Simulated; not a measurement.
# ZnSn3: the cost of one run

Method: DFT PBEsol, scalar-relativistic, plane waves, PAW.

## Step 1: The starting structure

It takes space group Fm-3m (No. 225, cubic). The conventional cell has a = 7.401 Å, b = 7.401 Å, c = 7.401 Å, α = 90.00°, β = 90.00°, γ = 90.00°. Zn (site symmetry m-3m) is surrounded by 8 Sn at 3.20 Å. Around Sn (site symmetry -43m) lie 4 Zn at 3.20 Å and 4 Sn at 3.20 Å. Sn (site symmetry m-3m) is surrounded by 8 Sn at 3.20 Å.

Structure file:

```
Zn Sn
1.0
     0.00000    3.70069    3.70069
     3.70069    0.00000    3.70069
     3.70069    3.70069    0.00000
Zn Sn
1 3
Cartesian
  0.0000 0.0000 0.0000
  1.8503 1.8503 1.8503
  5.5510 5.5510 5.5510
  3.7007 3.7007 3.7007
```

The structure comes from the Materials Project (structure only).

## Step 2: A distortion that keeps the symmetry

What differs from the listed cell: strain xx, yy, zz, yz, xz, xy = +0.1, +0.1, +0.1, +0.0, +0.0, +0.0 %.

Contents of input.yaml:

```yaml
crystal:
  lattice:
    - [0.0, 3.7050978259, 3.7050978259]
    - [3.7050978259, 0.0, 3.7050978259]
    - [3.7050978259, 3.7050978259, 0.0]
  atoms:
    - { symbol: Zn, position: [0.0, 0.0, 0.0] }
    - { symbol: Sn, position: [0.25, 0.25, 0.25] }
    - { symbol: Sn, position: [0.75, 0.75, 0.75] }
    - { symbol: Sn, position: [0.5, 0.5, 0.5] }
basis:
  ecutwfc: 420
kpoints:
  mp_grid: { grid: [10, 10, 10] }
hamiltonian:
  xc: pbesol
scf:
  occupations: { method: gaussian, width: 0.1 }
output:
  forces: true
  stress: true
  eigenvalues: true
```

On the command line:

```sh
$ dft run input.yaml --threads 1 --pin off --max-ram 1331MiB --backend cpu --events-out ev --progress --plain --runs-dir out
```

What time and memory should one allow on 1 thread of an Arm CPU, shared host?

About 11 s, with a peak of 0.43 GiB.
